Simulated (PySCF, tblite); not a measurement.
# C₃H₁₃GeNSi: geometry, infrared bands and NMR shifts

What infrared bands and NMR shifts should C₃H₁₃GeNSi (`CC(C)N[SiH2][GeH3]`) show?

Programs: tblite 0.8.0 and PySCF 2.14.0, with density-fitted response routines of our own. Each step states its level of theory. These are calculated values for one molecule in the gas phase, unless marked as measured. Atoms are numbered from 0 throughout.

## 1. The molecule as given

19 atoms, charge 0, multiplicity 1; geometry from: force field or distance geometry start.

Bonds of the start (Å): C0–C1 1.50, C1–C2 1.50, C1–N3 1.44, N3–Si4 1.77, Si4–Ge5 2.31, C0–H6 1.10, C0–H7 1.11, C0–H8 1.12, C1–H9 1.12, C2–H10 1.14, C2–H11 1.11, C2–H12 1.09, N3–H13 1.02, Si4–H14 1.47, Si4–H15 1.46, Ge5–H16 1.56, Ge5–H17 1.57, Ge5–H18 1.53.

## 2. Relaxing the molecule with GFN2-xTB

The job: settings as JSON, then the geometry in Å.

```
{"job": {"kind": "relax", "xc": "GFN2-xTB", "basis": "xTB"}, "charge": 0, "multiplicity": 1}
C     -1.659900     1.011600     0.393800
C     -1.153500    -0.403100     0.314800
C     -2.227400    -1.243900    -0.302400
N      0.111700    -0.495400    -0.372400
Si     1.271300     0.493100     0.536400
Ge     3.477800    -0.038800     0.113000
H     -1.949200     1.339700    -0.617800
H     -0.870400     1.636000     0.859200
H     -2.520000     1.021900     1.107100
H     -1.027800    -0.759100     1.374400
H     -2.932800    -0.510600    -0.817900
H     -2.833200    -1.700100     0.514200
H     -1.869300    -1.984200    -1.025200
H      0.088300    -0.354400    -1.381500
H      1.022000     0.261100     1.963800
H      1.133100     1.928200     0.280000
H      3.876800     0.610000    -1.251700
H      4.300600     0.737900     1.205300
H      3.752300    -1.540600     0.129700
```

Launch:

```sh
$ OMP_NUM_THREADS=1 python probes_run.py task.json out
```

The driver reads the jobs from task.json and runs them one after another.

Log:

```text
step      E/eV     max force
  0    -533.97117    2.152
  1    -534.17805    0.854
  2    -534.28053    0.677
  3    -534.35758    0.709
  4    -534.42063    0.452
  5    -534.45005    0.431
  6    -534.48170    0.433
  7    -534.50885    0.478
  8    -534.53745    0.438
  9    -534.56111    0.493
 10    -534.58539    0.446
 11    -534.60799    0.354
 12    -534.62667    0.307
 13    -534.64172    0.316
 14    -534.65513    0.301
 15    -534.66577    0.222
 16    -534.67434    0.207
 17    -534.68200    0.187
 18    -534.68900    0.214
 19    -534.69617    0.227
 20    -534.70330    0.212
 21    -534.71052    0.238
 22    -534.71831    0.284
 23    -534.72587    0.230
 24    -534.73224    0.189
 25    -534.73753    0.160
 26    -534.74233    0.211
 27    -534.74794    0.214
 28    -534.75481    0.241
 29    -534.76194    0.211
 30    -534.76861    0.170
 31    -534.77505    0.192
 32    -534.78208    0.209
 33    -534.79029    0.249
 34    -534.79942    0.236
 35    -534.80794    0.208
 36    -534.80966    0.461
 37    -534.82093    0.198
 38    -534.82655    0.184
 39    -534.83394    0.218
 40    -534.83936    0.257
 41    -534.84544    0.244
 42    -534.84982    0.151
 43    -534.85288    0.116
 44    -534.85530    0.126
 45    -534.85793    0.160
 46    -534.86010    0.165
 47    -534.86229    0.092
 48    -534.86390    0.084
 49    -534.86529    0.098
 50    -534.86664    0.128
 51    -534.86836    0.116
 52    -534.86954    0.064
 53    -534.87029    0.064
 54    -534.87089    0.053
 55    -534.87153    0.071
 56    -534.87218    0.061
 57    -534.87279    0.065
 58    -534.87338    0.061
 59    -534.87409    0.062
 60    -534.87490    0.072
 61    -534.87561    0.053
 62    -534.87614    0.054
 63    -534.87665    0.052
 64    -534.87732    0.075
 65    -534.87824    0.068
 66    -534.87912    0.061
 67    -534.87988    0.052
 68    -534.88059    0.068
 69    -534.88137    0.077
 70    -534.88216    0.077
 71    -534.88292    0.082
 72    -534.88376    0.071
 73    -534.88473    0.062
 74    -534.88574    0.063
 75    -534.88669    0.067
 76    -534.88758    0.076
 77    -534.88844    0.096
 78    -534.88933    0.083
 79    -534.89016    0.055
 80    -534.89096    0.060
 81    -534.89175    0.072
 82    -534.89241    0.074
 83    -534.89286    0.039
 84    -534.89317    0.038
 85    -534.89353    0.050
 86    -534.89396    0.082
 87    -534.89457    0.080
 88    -534.89516    0.041
 89    -534.89548    0.039
 90    -534.89582    0.053
 91    -534.89642    0.092
 92    -534.89730    0.114
 93    -534.89834    0.099
 94    -534.89929    0.068
 95    -534.90010    0.065
 96    -534.90102    0.074
 97    -534.90228    0.100
 98    -534.90391    0.112
 99    -534.90555    0.100
100    -534.90703    0.099
101    -534.90832    0.089
102    -534.90973    0.092
103    -534.91091    0.102
104    -534.91214    0.091
105    -534.91292    0.057
106    -534.91336    0.043
107    -534.91367    0.042
108    -534.91402    0.054
109    -534.91440    0.045
110    -534.91479    0.048
111    -534.91518    0.049
112    -534.91549    0.037
113    -534.91578    0.041
114    -534.91602    0.032
115    -534.91622    0.035
116    -534.91638    0.031
117    -534.91652    0.022
118    -534.91662    0.019
119    -534.91670    0.019
120    -534.91676    0.018
121    -534.91682    0.015
122    -534.91686    0.014
123    -534.91690    0.012
124    -534.91693    0.012
125    -534.91696    0.012
126    -534.91700    0.013
127    -534.91704    0.017
128    -534.91708    0.018
129    -534.91711    0.015
130    -534.91713    0.007
```

Along the way: (not every step is listed)

| step | energy from step 0 (eV) | largest force (eV/Å) |
| --- | --- | --- |
| 0 | 0.0000 | 2.1524 |
| 1 | -0.2069 | 0.8541 |
| 2 | -0.3094 | 0.6768 |
| 3 | -0.3864 | 0.7085 |
| 4 | -0.4495 | 0.4517 |
| 5 | -0.4789 | 0.4313 |
| 6 | -0.5105 | 0.4328 |
| 7 | -0.5377 | 0.4780 |
| 8 | -0.5663 | 0.4378 |
| 19 | -0.7250 | 0.2270 |
| 30 | -0.7974 | 0.1698 |
| 41 | -0.8743 | 0.2440 |
| 52 | -0.8984 | 0.0645 |
| 63 | -0.9055 | 0.0523 |
| 74 | -0.9146 | 0.0626 |
| 85 | -0.9224 | 0.0499 |
| 96 | -0.9298 | 0.0737 |
| 107 | -0.9425 | 0.0418 |
| 118 | -0.9454 | 0.0186 |
| 125 | -0.9458 | 0.0115 |
| 126 | -0.9458 | 0.0134 |
| 127 | -0.9459 | 0.0175 |
| 128 | -0.9459 | 0.0181 |
| 129 | -0.9459 | 0.0146 |
| 130 | -0.9460 | 0.0067 |

Distances of close pairs at the start and the end, largest changes first:

| bond | before (Å) | after (Å) | change (Å) |
| --- | --- | --- | --- |
| Ge5–H17 | 1.573 | 1.500 | -0.073 |
| N3–Si4 | 1.774 | 1.709 | -0.066 |
| Ge5–H16 | 1.563 | 1.505 | -0.058 |
| C2–H10 | 1.141 | 1.088 | -0.052 |
| C0–H8 | 1.117 | 1.087 | -0.031 |
| C1–C2 | 1.497 | 1.527 | +0.030 |
| C1–H9 | 1.125 | 1.094 | -0.030 |
| C2–H11 | 1.114 | 1.087 | -0.028 |

The next job starts from the end point, and lists it.

## 3. Infrared spectrum with GFN2-xTB

The job: settings as JSON, then the geometry in Å.

```
{"job": {"kind": "ir", "xc": "GFN2-xTB", "basis": "xTB"}, "charge": 0, "multiplicity": 1}
C     -1.952031     1.165133     0.105809
C     -1.277683    -0.162018     0.454136
C     -2.015626    -1.334401    -0.189423
N      0.108165    -0.176383     0.047002
Si     1.400876     0.331100     1.042311
Ge     3.339300    -0.004020    -0.196308
H     -1.951373     1.315233    -0.972370
H     -1.415332     1.988236     0.571029
H     -2.980722     1.173664     0.456158
H     -1.282243    -0.285708     1.541599
H     -2.034969    -1.217181    -1.271333
H     -3.038706    -1.386678     0.173139
H     -1.509964    -2.266594     0.048863
H      0.201436    -0.106819    -0.956543
H      1.353344    -0.508262     2.244357
H      1.338599     1.731728     1.506352
H      3.400103     0.624403    -1.562352
H      4.567784     0.549569     0.462529
H      3.739238    -1.421750    -0.482087
```

Log:

```text
mode    cm-1     km/mol
  1     -28.1      0.02
  2      39.8      0.43
  3      64.7      0.45
  4      82.1      1.03
  5     189.1      1.87
  6     194.1      0.07
  7     234.2      0.83
  8     325.8     25.91
  9     345.3     54.28
 10     368.0     31.56
 11     371.0      8.24
 12     411.5      7.20
 13     448.4     32.53
 14     488.2     15.66
 15     497.7     44.70
 16     586.9     20.55
 17     715.7    770.31
 18     805.6    435.05
 19     822.1     18.63
 20     864.5    130.42
 21     900.6    116.86
 22     902.9    129.00
 23     923.5     27.46
 24     941.0      2.75
 25     969.2      0.51
 26    1041.2     26.55
 27    1135.2     19.22
 28    1141.1     33.68
 29    1189.4    131.84
 30    1269.2      6.45
 31    1315.5     10.34
 32    1385.3    123.08
 33    1396.6     10.69
 34    1409.7      7.36
 35    1487.3      1.69
 36    1491.6      0.20
 37    1496.0      3.09
 38    1502.9      2.94
 39    1920.5    299.25
 40    2008.3    515.66
 41    2029.4    516.29
 42    2119.7    431.26
 43    2214.4    271.85
 44    2942.0     43.29
 45    3021.6      2.19
 46    3027.1     67.48
 47    3038.2      8.89
 48    3041.7     24.16
 49    3044.7     74.62
 50    3045.4     22.71
 51    3420.7     11.32
```

Which atoms move in the most intense modes:

| cm⁻¹ | km/mol | atoms |
| --- | --- | --- |
| 716 | 770.3 | H15 38 %, H14 35 %, Si4 12 % |
| 806 | 435.1 | H14 36 %, H15 30 %, H18 10 % |
| 1189 | 131.8 | C1 34 %, N3 21 %, H9 17 % |
| 1920 | 299.2 | H16 53 %, H18 25 %, H17 21 % |
| 2008 | 515.7 | H16 44 %, H18 40 %, H17 14 % |
| 2029 | 516.3 | H17 64 %, H18 33 % |
| 2120 | 431.3 | H15 94 % |
| 2214 | 271.9 | H14 95 % |

## 4. Nuclear shieldings: PBE0/pcSseg-1

Settings changed since step 3:

```diff
@@ -1,2 +1,2 @@
-{"job": {"kind": "ir", "xc": "GFN2-xTB", "basis": "xTB"}, "charge": 0, "multiplicity": 1}
+{"job": {"kind": "nmr", "xc": "PBE0", "basis": "pcSseg-1"}, "charge": 0, "multiplicity": 1}
 C     -1.952031     1.165133     0.105809
```

Method: GIAO PBE0/pcSseg-1 NMR shielding, non-relativistic, gas phase.

Log:

```text
coarse grid: 66624 points
cycle   1  E = -2542.4661354230  dE = -3.033e-01  |g| = 9.270e-01  |ddm| = 3.801e+00
cycle   2  E = -2542.4272955901  dE =  3.884e-02  |g| = 9.653e-01  |ddm| = 1.177e+00
cycle   3  E = -2542.5438140163  dE = -1.165e-01  |g| = 1.382e-01  |ddm| = 8.239e-01
cycle   4  E = -2542.5473657474  dE = -3.552e-03  |g| = 5.517e-02  |ddm| = 1.732e-01
cycle   5  E = -2542.5479321305  dE = -5.664e-04  |g| = 6.362e-03  |ddm| = 4.997e-02
cycle   6  E = -2542.5479394341  dE = -7.304e-06  |g| = 1.833e-03  |ddm| = 7.595e-03
final grid: 139416 points
cycle   7  E = -2542.5479230941  dE =  1.612e-07  |g| = 2.126e-03  |ddm| = 3.547e-03
cycle   8  E = -2542.5479226702  dE =  4.239e-07  |g| = 2.573e-03  |ddm| = 3.463e-03
cycle   9  E = -2542.5479240727  dE = -1.403e-06  |g| = 1.034e-04  |ddm| = 1.887e-03
cycle  10  E = -2542.5479240752  dE = -2.416e-09  |g| = 1.407e-05  |ddm| = 1.114e-04
cycle  11  E = -2542.5479240752  dE = -5.411e-11  |g| = 2.795e-06  |ddm| = 1.616e-05
converged SCF energy = -2542.5479240752

GIAO shielding tensors (ppm)
atom      isotropic    diamagn.    paramagn.     s11        s22        s33       span
  0 C      159.064     247.792     -88.728    140.381    151.235    185.577     45.196
  1 C      135.638     241.097    -105.459    118.293    129.077    159.544     41.252
  2 C      157.552     246.508     -88.956    137.814    148.277    186.565     48.751
  3 N      222.247     326.043    -103.797    181.828    206.658    278.254     96.426
  4 Si     405.131     881.186    -476.055    361.493    371.791    482.109    120.616
  5 Ge    1722.058    2757.266   -1035.208   1692.030   1715.789   1758.355     66.325
  6 H       31.048      30.905       0.144     28.514     29.162     35.469      6.955
  7 H       30.085      30.603      -0.518     25.689     29.235     35.333      9.644
  8 H       30.555      29.506       1.050     26.170     27.806     37.691     11.521
  9 H       28.938      31.832      -2.895     25.596     28.638     32.579      6.983
 10 H       30.914      30.576       0.339     28.231     29.134     35.378      7.146
 11 H       30.518      29.069       1.449     26.078     27.823     37.654     11.576
 12 H       30.218      29.943       0.275     26.135     28.506     36.013      9.878
 13 H       32.221      37.151      -4.930     23.067     34.100     39.495     16.428
 14 H       26.780      29.723      -2.943     23.174     25.424     31.742      8.567
 15 H       26.463      29.532      -3.069     21.990     25.485     31.915      9.925
 16 H       28.669      30.035      -1.366     22.119     23.589     40.298     18.179
 17 H       28.807      28.735       0.072     22.285     22.613     41.523     19.238
 18 H       28.629      29.665      -1.036     22.097     23.065     40.724     18.627
```

Wall time 44 s (1 thread of Arm Neoverse V1, shared host); peak memory 0.81 GiB.

Shifts follow as δ = σ(reference) − σ, with reference shieldings (ppm) from runs at the same level and on the same kind of geometry: ¹H TMS 31.72, ¹³C TMS 186.9, ²⁹Si TMS 349.2, ¹⁵N NH3 267.7, ⁷³Ge GeMe4 1331. The references are single molecules in the gas phase, so shifts against H2O, NH3, PH3, H3PO4 or CFCl3 are not on the usual liquid scales and can be off by tens of ppm. Atoms listed in one row are averaged.

| atoms | environment | σ (ppm) | δ (ppm) |
| --- | --- | --- | --- |
| C1 | sp3 CH bonded to N | 135.6 | 51.3 |
| C0, C2 | methyl carbon | 158.3 | 28.6 |
| H14, H15 | hydrogen on a silicon bonded to Ge, N | 26.62 | 5.10 |
| H16, H17, H18 | hydrogen on a germanium bonded to Si | 28.70 | 3.02 |
| H9 | hydrogen on an sp3 CH bonded to N | 28.94 | 2.78 |
| H6, H7, H8, H10, H11, H12 | hydrogen on a methyl carbon | 30.56 | 1.16 |
| H13 | hydrogen on a nitrogen bonded to C, Si | 32.22 | -0.50 |
| N3 | nitrogen bonded to C, Si, H | 222.2 | 45.5 |
| Si4 | silicon bonded to Ge, N, 2 H | 405.1 | -56.0 |
| Ge5 | germanium bonded to Si, 3 H | 1722 | -391 |

Charges from the same density, by scheme (e):

| atoms | Mulliken | IAO | Hirshfeld | ESP fit |
| --- | --- | --- | --- | --- |
| C0, C2 | -0.20 | -0.43 | -0.12 | -0.61 |
| C1 | -0.16 | 0.02 | 0.03 | 0.63 |
| N3 | -0.65 | -0.67 | -0.24 | -0.80 |
| Si4 | 0.69 | 0.64 | 0.28 | 0.43 |
| Ge5 | -0.23 | 0.15 | 0.19 | 0.06 |

Mayer bond orders: C0–C1 1.03, C1–C2 1.03, C1–N3 0.92, N3–Si4 1.01, Si4–Ge5 0.90.

Orbitals, density, ELF and potential are computed afterwards from the orbital file.

Frontier orbitals at PBE0/pcSseg-1, with the share of their density that lies nearest to each atom:

| orbital | energy (eV) | lies on |
| --- | --- | --- |
| HOMO | -6.83 | N3 57 %; H15 10 %; H13 7 % |
| LUMO | 0.09 | Si4 18 %; H14, H16 about 13 % each; Ge5 12 % |

ELF in a plane through or near 6 of the atoms.

Ten even steps from '0' (0.00) to '9' (1.00):
```
0000000000000000000000000000
0000000000000000000000000000
0000000000010000000000000000
0000000001673002630000000000
0000000003998008980000000000
0000000003998009993882000000
0001662002896008987998000000
0008998234433301638999000000
0019999348306753886993000000
0029994218518776582100000000
0006981665637637472220000000
0001231424316873885897000000
0000148553105860523998000000
0000399994002411664675000000
0000499994000002763221000000
0000069981000002541000000000
0000003310000000110000000000
0000000000000000000000000000
0000000000000000000000000000
0000000000000000000000000000
```
The map spans 14.4 Å across and 9.4 Å up, centred on the molecule. Atoms in the plane (x, y in Å): C2 (2.1, -1.3), N3 (-0.1, -0.2), Ge5 (-3.3, -0.3), H8 (2.9, 1.3), H17 (-4.6, 0.4), H18 (-3.7, -1.7).

log10 of the density (e/Å³) in the same plane.

Values, 10 rows by 14 columns:
```
-4.0 -4.0 -4.0 -4.0 -4.0 -4.0 -4.0 -4.0 -4.0 -4.0 -4.0 -4.0 -4.0 -4.0
-4.0 -4.0 -4.0 -4.0 -3.4 -2.6 -2.7 -3.1 -2.7 -3.0 -3.7 -4.0 -4.0 -4.0
-4.0 -4.0 -3.5 -3.2 -2.6 -1.4 -1.6 -2.0 -1.0 -1.7 -2.3 -3.7 -4.0 -4.0
-4.0 -3.2 -2.0 -1.8 -1.7 -0.7 -0.9 -1.5  0.0 -0.2 -0.8 -2.9 -4.0 -4.0
-4.0 -2.4 -0.6 -0.4 -0.5 -0.5 -0.4 -0.4  0.1 -0.1 -1.0 -2.9 -4.0 -4.0
-4.0 -2.5 -0.9  0.2  1.2 -0.6  0.1  0.8  0.2 -0.5 -1.3 -2.9 -4.0 -4.0
-4.0 -2.9 -1.6 -0.2 -0.3 -1.3 -0.8 -0.5 -0.1  0.4 -0.5 -2.5 -4.0 -4.0
-4.0 -3.6 -2.0 -0.6 -0.9 -2.3 -2.3 -1.9 -0.6 -0.5 -1.5 -3.0 -4.0 -4.0
-4.0 -4.0 -3.0 -2.3 -2.4 -3.4 -4.0 -3.1 -2.0 -2.1 -2.8 -4.0 -4.0 -4.0
-4.0 -4.0 -4.0 -4.0 -4.0 -4.0 -4.0 -4.0 -3.7 -3.8 -4.0 -4.0 -4.0 -4.0
```
The map spans 14.4 Å across and 9.4 Å up, centred on the molecule. Atoms in the plane (x, y in Å): C2 (2.1, -1.3), N3 (-0.1, -0.2), Ge5 (-3.3, -0.3), H8 (2.9, 1.3), H17 (-4.6, 0.4), H18 (-3.7, -1.7).

On the surface of density 0.002 e/bohr³ the electrostatic potential runs from -0.64 V near N3 to 1.38 V near H13.

## 5. What came out

```
                                                               quantity                              value
                              strongest single infrared mode (GFN2-xTB)               716 cm⁻¹, 770 km/mol
                                           zero-point energy (GFN2-xTB)                      92.4 kcal/mol
¹³C shifts against TMS (PBE0/pcSseg-1, means over atoms taken as alike)                     51.3, 28.6 ppm
 ¹H shifts against TMS (PBE0/pcSseg-1, means over atoms taken as alike)  5.10, 3.02, 2.78, 1.16, -0.50 ppm
                                 ¹⁵N shifts against NH3 (PBE0/pcSseg-1)                           45.5 ppm
                                ²⁹Si shifts against TMS (PBE0/pcSseg-1)                          -56.0 ppm
                              ⁷³Ge shifts against GeMe4 (PBE0/pcSseg-1)                           -391 ppm
                                  surface potential, least and greatest                 -0.64 V and 1.38 V
```

**Reading.** Relaxing lowered the energy by 0.946 eV in 130 steps; the close pair that moved most is Ge5–H17, from 1.573 to 1.500 Å. The lowest mode is imaginary (28i cm⁻¹), so the xTB geometry is not a minimum. The strongest single mode, at 716 cm⁻¹, moves mainly H15 and H14. Unscaled tight-binding wavenumbers are off by several per cent, some by more. Its intensities can rank the bands wrongly. The most deshielded carbon is C1 (sp3 CH bonded to N), at 51.3 ppm: pulled downfield by the heteroatom. At PBE0/pcSseg-1: The widest tensor belongs to Si4: span 121 ppm, with a paramagnetic part of -476 ppm. Spin-orbit coupling is left out, which matters for shieldings and couplings at and beside the heavy atoms.
